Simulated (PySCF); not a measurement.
# C4H7N3Si: runs on many settings

Aim: see how C4H7N3Si (`C=Cn1ncc([SiH3])n1`) answers to the choice of functional, basis, grid and SCF options, and what happens with inputs that are wrong on purpose.

Computed with PySCF 2.14.0, with density-fitted response routines of our own, on a single molecule, in the gas phase or a continuum. Atoms are numbered from 0 throughout.

## 1. The starting structure

15 atoms, charge 0, multiplicity 1; geometry from: GFN2-xTB.

Bonds of the start (Å): C0–C1 1.32, C1–N2 1.38, N2–N3 1.32, N3–C4 1.32, C4–C5 1.41, C5–Si6 1.87, C5–N7 1.33, N7–N2 1.32, C0–H8 1.08, C0–H9 1.07, C1–H10 1.08, C4–H11 1.07, Si6–H12 1.47, Si6–H13 1.46, Si6–H14 1.47.

## 2. Shielding tensors: B3LYP/pcseg-1

What the job is given:

```
{"job": {"kind": "nmr", "xc": "B3LYP", "basis": "pcseg-1", "pop": true}, "charge": 0, "multiplicity": 1}
C     -3.247451    -0.207843    -0.280677
C     -2.128821     0.433420    -0.580531
N     -0.882888     0.030041    -0.131543
N     -0.683871    -1.023246     0.640227
C      0.618500    -1.054278     0.826238
C      1.207622     0.026125     0.134314
Si     2.997468     0.555831    -0.006025
N      0.216790     0.681384    -0.454804
H     -3.228732    -1.087383     0.338435
H     -4.198055     0.132318    -0.646831
H     -2.076162     1.319212    -1.195602
H      1.084200    -1.812004     1.421053
H      3.806361    -0.667006    -0.002928
H      3.177622     1.306015    -1.245004
H      3.333001     1.375402     1.161765
```

Method: GIAO B3LYP/pcseg-1 NMR shielding, non-relativistic, gas phase.

Command:

```console
$ OMP_NUM_THREADS=1 python probes_run.py task.json out
```

The driver reads the jobs from task.json and runs them one after another.

What it wrote:

```text
coarse grid: 13496 points
cycle   1  E = -610.1547313182  dE =  1.405e+00  |g| = 5.297e-01  |ddm| = 4.277e+00
cycle   2  E = -610.0195327591  dE =  1.352e-01  |g| = 9.621e-01  |ddm| = 1.211e+00
cycle   3  E = -610.2146265157  dE = -1.951e-01  |g| = 1.238e-01  |ddm| = 8.273e-01
cycle   4  E = -610.2177508285  dE = -3.124e-03  |g| = 6.133e-02  |ddm| = 1.829e-01
cycle   5  E = -610.2186150057  dE = -8.642e-04  |g| = 1.931e-02  |ddm| = 6.410e-02
cycle   6  E = -610.2186953395  dE = -8.033e-05  |g| = 4.945e-03  |ddm| = 1.988e-02
cycle   7  E = -610.2186996900  dE = -4.351e-06  |g| = 2.394e-03  |ddm| = 5.812e-03
final grid: 127344 points
cycle   8  E = -610.2747802180  dE = -1.927e-05  |g| = 7.011e-03  |ddm| = 2.364e-02
cycle   9  E = -610.2747474122  dE =  3.281e-05  |g| = 1.395e-02  |ddm| = 1.872e-02
cycle  10  E = -610.2747914481  dE = -4.404e-05  |g| = 1.553e-03  |ddm| = 1.305e-02
cycle  11  E = -610.2747920536  dE = -6.055e-07  |g| = 2.281e-04  |ddm| = 1.712e-03
cycle  12  E = -610.2747920620  dE = -8.400e-09  |g| = 1.295e-04  |ddm| = 3.146e-04
cycle  13  E = -610.2747920655  dE = -3.505e-09  |g| = 4.176e-05  |ddm| = 1.339e-04
cycle  14  E = -610.2747920658  dE = -3.304e-10  |g| = 1.923e-05  |ddm| = 5.050e-05
converged SCF energy = -610.2747920658

GIAO shielding tensors (ppm)
atom      isotropic    diamagn.    paramagn.     s11        s22        s33       span
  0 C       86.126     254.911    -168.785    -10.098     88.922    179.553    189.651
  1 C       55.191     248.926    -193.735    -48.168     88.034    125.706    173.874
  2 N      -21.745     334.364    -356.110   -120.971    -19.313     75.047    196.018
  3 N      -66.556     326.888    -393.444   -291.277   -111.130    202.739    494.016
  4 C       47.561     254.810    -207.249    -40.418     54.152    128.949    169.367
  5 C       50.105     249.540    -199.435    -21.680     29.473    142.521    164.201
  6 Si     422.332     881.656    -459.324    403.876    417.719    445.402     41.527
  7 N      -96.091     325.764    -421.855   -333.215   -118.239    163.182    496.397
  8 H       25.419      32.657      -7.239     22.465     24.257     29.534      7.069
  9 H       26.705      27.043      -0.337     25.275     25.593     29.248      3.973
 10 H       24.497      30.832      -6.335     21.269     23.702     28.520      7.251
 11 H       24.245      32.188      -7.943     21.972     23.423     27.340      5.368
 12 H       27.549      29.425      -1.877     23.928     26.417     32.301      8.374
 13 H       27.464      29.732      -2.268     23.662     26.374     32.355      8.693
 14 H       27.490      29.461      -1.971     24.610     25.287     32.575      7.965
```

Run time: 55 s. Hardware: 1 thread of Intel Xeon at 2.50GHz, shared host; peak memory 0.72 GiB.

The references, computed at this level on geometries of the same kind, shield at (ppm): 1H TMS 31.95, 13C TMS 192.5, 29Si TMS 335.7, 15N NH3 268.9. Their shielding less the atom's gives the shift. The references are single molecules in the gas phase, so shifts against H2O, NH3, PH3, H3PO4 or CFCl3 are not on the usual liquid scales and can be off by tens of ppm. Atoms listed in one row are averaged.

```
        atoms                                          environment  σ (ppm)  δ (ppm)
           C4                  aromatic CH next to a ring nitrogen     47.6    145.0
           C5  substituted aromatic carbon next to a ring nitrogen     50.1    142.4
           C1                                            alkene CH     55.2    137.3
           C0                                 terminal =CH2 carbon     86.1    106.4
          H11   hydrogen on an aromatic CH next to a ring nitrogen    24.25     7.71
          H10                             hydrogen on an alkene CH    24.50     7.46
           H8                   hydrogen on a terminal =CH2 carbon    25.42     6.54
           H9                   hydrogen on a terminal =CH2 carbon    26.71     5.25
H12, H13, H14                    hydrogen on a silicon bonded to C    27.50     4.45
           N7                   pyridine-type nitrogen of an azole    -96.1    365.0
           N3                   pyridine-type nitrogen of an azole    -66.6    335.5
           N2                           pyrrole-type ring nitrogen    -21.7    290.7
          Si6                             silicon bonded to C, 3 H    422.3    -86.6
```

The run also stored atomic charges by several schemes (e):

```
atoms  Mulliken    IAO  Hirshfeld  ESP fit
   C0     -0.11  -0.32      -0.10    -0.34
   C1      0.15  -0.04       0.01    -0.36
   N2     -0.24   0.16       0.10     0.88
   N3     -0.18  -0.23      -0.12    -0.44
   C4      0.10  -0.07      -0.02    -0.13
   C5     -0.07  -0.22      -0.08     0.19
  Si6      0.47   0.64       0.34     0.31
   N7     -0.19  -0.23      -0.12    -0.63
```

Mayer bond orders: C0–C1 1.94, C1–N2 0.95, N2–N3 1.21, N3–C4 1.56, C4–C5 1.26, C5–Si6 0.95, C5–N7 1.46, N7–N2 1.20.

Ring of atoms N2, N3, C4, C5, N7: NICS(0) -11.6, NICS(1) -12.8, NICS(1)zz -31.5 ppm (means of both faces).

## 3. Spin-spin couplings: B97-2/IGLO-II in methanol

Settings changed since step 2:

```diff
@@ -1,2 +1,2 @@
-{"job": {"kind": "nmr", "xc": "B3LYP", "basis": "pcseg-1", "pop": true}, "charge": 0, "multiplicity": 1}
+{"job": {"kind": "j", "xc": "B97-2", "basis": "IGLO-II", "solvent": "methanol", "scf": {"conv": 1e-11}}, "charge": 0, "multiplicity": 1}
 C     -3.247451    -0.207843    -0.280677
```

Level: B97-2/IGLO-II indirect spin-spin coupling, non-relativistic, IEF-PCM methanol.

What it wrote:

```text
final grid: 127344 points
cycle   1  E = -610.2279404369  dE =  1.385e+00  |g| = 5.416e-01  |ddm| = 3.313e+00
cycle   2  E = -610.1299163748  dE =  9.802e-02  |g| = 8.838e-01  |ddm| = 8.614e-01
cycle   3  E = -610.2867110272  dE = -1.568e-01  |g| = 1.025e-01  |ddm| = 5.471e-01
cycle   4  E = -610.2885156878  dE = -1.805e-03  |g| = 5.242e-02  |ddm| = 1.110e-01
cycle   5  E = -610.2891463508  dE = -6.307e-04  |g| = 1.481e-02  |ddm| = 4.325e-02
cycle   6  E = -610.2891904624  dE = -4.411e-05  |g| = 3.652e-03  |ddm| = 1.166e-02
cycle   7  E = -610.2891933952  dE = -2.933e-06  |g| = 7.981e-04  |ddm| = 2.940e-03
cycle   8  E = -610.2891935247  dE = -1.294e-07  |g| = 2.598e-04  |ddm| = 6.889e-04
cycle   9  E = -610.2891935382  dE = -1.350e-08  |g| = 8.584e-05  |ddm| = 2.548e-04
cycle  10  E = -610.2891935394  dE = -1.251e-09  |g| = 4.085e-05  |ddm| = 8.091e-05
cycle  11  E = -610.2891935397  dE = -3.145e-10  |g| = 1.223e-05  |ddm| = 3.193e-05
cycle  12  E = -610.2891935398  dE = -3.274e-11  |g| = 3.847e-06  |ddm| = 1.030e-05
cycle  13  E = -610.2891935398  dE = -4.775e-12  |g| = 6.215e-07  |ddm| = 3.172e-06
converged SCF energy = -610.2891935398

Indirect spin-spin couplings (Hz)
  i      j    bonds     total        FC       PSO       DSO        SD
  0 C    1 C    1     85.195    93.511    -8.503     0.187         -
  0 C    2 N    2      0.629     0.259     0.173    -0.002     0.199
  0 C    3 N    3     -3.610    -3.276    -0.077    -0.011    -0.246
  0 C    4 C    4      0.299     0.360     0.017    -0.079         -
  0 C    5 C    4      1.002     1.025     0.059    -0.082         -
  0 C    7 N    3     -2.661    -2.039    -0.309     0.040    -0.352
  0 C    8 H    1    147.315   146.545     0.077     0.694         -
  0 C    9 H    1    155.186   154.481     0.091     0.613         -
  0 C   10 H    2      0.428     1.784    -0.802    -0.554         -
  0 C   11 H    5     -0.380    -0.348     0.236    -0.268         -
  0 C   14 H    6      0.331     0.362     0.128    -0.159         -
  1 C    2 N    1    -25.075   -26.186     1.621    -0.145    -0.364
  1 C    3 N    2     -6.182    -6.485     0.211     0.012     0.080
  1 C    4 C    3      2.905     2.781     0.242    -0.118         -
  1 C    5 C    3      3.372     3.368     0.107    -0.103         -
  1 C    7 N    2     -8.684    -9.052     0.252     0.005     0.112
  1 C    8 H    2     -7.460    -5.740    -1.317    -0.403         -
  1 C    9 H    2      3.602     5.249    -1.218    -0.428         -
  1 C   10 H    1    167.846   167.108    -0.296     1.035         -
  1 C   11 H    4      0.351     0.399     0.397    -0.445         -
  1 C   14 H    5     -0.393    -0.368     0.146    -0.172         -
  2 N    3 N    1    -14.540   -11.749    -2.951     0.059     0.102
  2 N    4 C    2     -3.927    -3.416     0.001    -0.014    -0.498
  2 N    5 C    2     -0.821    -0.519     0.244    -0.018    -0.529
  2 N    6 Si   3      6.318     6.146     0.108    -0.020     0.084
  2 N    7 N    1    -15.104   -12.159    -3.095     0.059     0.090
  2 N    8 H    3     -3.794    -3.884     0.147    -0.063     0.007
  2 N    9 H    3     -7.369    -7.402    -0.085     0.160    -0.041
  2 N   10 H    2     -2.877    -3.119     0.249    -0.018     0.011
  2 N   11 H    3     -8.642    -8.621    -0.204     0.241    -0.058
  2 N   12 H    4     -0.589    -0.631    -0.070     0.102     0.010
  2 N   13 H    4      0.196     0.195    -0.069     0.076    -0.006
  2 N   14 H    4     -0.365    -0.381    -0.066     0.084    -0.001
  3 N    4 C    1     -1.248    -6.070     5.774    -0.104    -0.848
  3 N    5 C    2      2.188     1.454     0.338     0.002     0.393
  3 N    6 Si   3      0.245     0.120     0.085    -0.024     0.064
  3 N    7 N    2     -1.918    -0.434    -1.875    -0.012     0.403
  3 N    9 H    4     -0.231    -0.223    -0.131     0.123     0.001
  3 N   10 H    3     -2.608    -2.781    -0.061     0.233     0.001
  3 N   11 H    2    -13.237   -14.260     0.872     0.136     0.016
  3 N   14 H    4      0.259     0.215    -0.061     0.096     0.009
  4 C    5 C    1     42.259    47.627    -5.694     0.326         -
  4 C    6 Si   2    -11.093   -10.989    -0.072     0.004    -0.036
  4 C    7 N    2      1.643     0.904     0.333     0.002     0.403
  4 C    9 H    5     -0.170    -0.145     0.323    -0.347         -
  4 C   10 H    4      0.496     0.606     0.343    -0.453         -
  4 C   11 H    1    182.066   181.532    -0.547     1.080         -
  4 C   12 H    3      0.391     0.458    -0.169     0.101         -
  4 C   13 H    3      4.306     4.356     0.271    -0.320         -
  4 C   14 H    3      0.820     0.870     0.032    -0.083         -
  5 C    6 Si   1    -90.179   -90.261     1.422    -0.130    -1.209
  5 C    7 N    1      4.294    -0.654     5.787    -0.120    -0.719
  5 C    9 H    5      0.244     0.304     0.250    -0.310         -
  5 C   11 H    2     12.823    13.653    -0.569    -0.261         -
  5 C   12 H    2      5.227     5.328    -0.109     0.008         -
  5 C   13 H    2      1.905     2.020    -0.061    -0.054         -
  5 C   14 H    2      3.026     3.079    -0.035    -0.017         -
  6 Si   7 N    2     13.099    13.100    -0.032     0.002     0.029
  6 Si   8 H    6     -0.240    -0.232    -0.116     0.128    -0.020
  6 Si   9 H    6     -0.414    -0.420    -0.124     0.136    -0.007
  6 Si  11 H    3     -0.366    -0.378    -0.062     0.051     0.023
  6 Si  12 H    1   -192.077  -192.271     0.685    -0.180    -0.311
  6 Si  13 H    1   -201.870  -202.119     0.777    -0.180    -0.348
  6 Si  14 H    1   -194.330  -194.553     0.716    -0.177    -0.315
  7 N    8 H    4      0.293     0.252    -0.100     0.146    -0.005
  7 N   10 H    3     -1.467    -1.643     0.266    -0.098     0.007
  7 N   11 H    3     -0.554    -0.802    -0.055     0.255     0.047
  7 N   12 H    3     -4.070    -4.141    -0.055     0.129    -0.002
  7 N   13 H    3     -0.537    -0.628     0.152    -0.069     0.007
  7 N   14 H    3     -0.904    -0.965     0.020     0.049    -0.008
  8 H    9 H    2     -4.681    -4.709     3.566    -3.538         -
  8 H   10 H    3     13.051    13.617     2.651    -3.217         -
  8 H   11 H    6      0.275     0.312     0.493    -0.531         -
  8 H   14 H    7     -0.281    -0.197     0.460    -0.544         -
  9 H   10 H    3      8.502     8.904     0.329    -0.730         -
  9 H   14 H    7     -0.290    -0.209     0.511    -0.593         -
 10 H   11 H    5      0.544     0.708     1.546    -1.710         -
 11 H   13 H    4     -0.432    -0.147     1.142    -1.428         -
 11 H   14 H    4     -0.543    -0.442     0.256    -0.357         -
 12 H   13 H    2      2.374     3.014     1.601    -2.241         -
 12 H   14 H    2      2.262     2.861     1.520    -2.118         -
 13 H   14 H    2      3.462     4.093     1.608    -2.240         -
```

Wall time 2.9 min (1 thread of Intel Xeon at 2.50GHz, shared host); peak memory 1.1 GiB.

A choice of the couplings up to four bonds, sorted by the number of bonds, with means over like pairs; isotopes 13C, 1H, 15N, 29Si:

```
   pair  bonds  J (Hz)  Fermi contact (Hz)  dihedral (°)
Si6–H12      1  -196.1              -196.3             –
 C4–H11      1   182.1               181.5             –
 C1–H10      1   167.8               167.1             –
  C0–H9      1   155.2               154.5             –
  C0–H8      1   147.3               146.5             –
 C5–Si6      1   -90.2               -90.3             –
  C0–C1      1    85.2                93.5             –
  C4–C5      1    42.3                47.6             –
  C1–N2      1   -25.1               -26.2             –
 N3–H11      2   -13.2               -14.3             –
 Si6–N7      2    13.1                13.1             –
 C5–H11      2    12.8                13.7             –
 C4–Si6      2   -11.1               -11.0             –
  C1–N7      2    -8.7                -9.1             –
  C1–H8      2    -7.5                -5.7             –
  C1–N3      2    -6.2                -6.5             –
  H8–H9      2    -4.7                -4.7             –
  N2–C4      2    -3.9                -3.4             –
 H8–H10      3    13.1                13.6           180
 N2–H11      3    -8.6                -8.6          -180
 H9–H10      3     8.5                 8.9             0
  N2–H9      3    -7.4                -7.4          -180
 N2–Si6      3     6.3                 6.1          -180
  N2–H8      3    -3.8                -3.9             0
  C0–N3      3    -3.6                -3.3             0
  C1–C5      3     3.4                 3.4          -180
  C1–C4      3     2.9                 2.8           180
  C0–C5      4     1.0                 1.0             –
```

The spin-dipole term was solved for some atoms only; pairs without it lack that part.

Quadrupole couplings from the field gradients of the same density:

```
atom  isotope  eQq/h (MHz)     η
  N7      14N       -5.040  0.43
  N3      14N       -4.849  0.50
  N2      14N       -3.266  0.60
```

Shifts (B3LYP/pcseg-1, unscaled) and these couplings together give the proton spectrum at 400 MHz below.

1H NMR δ 7.71 (s, 1H), 7.46 (dd, J = 13.1, 8.5 Hz, 1H), 6.54 (dd, J = 13.1, 4.7 Hz, 1H), 5.25 (dd, J = 8.5, 4.7 Hz, 1H), 4.45 (s, 3H).

(Continued in part 2 of 2.)
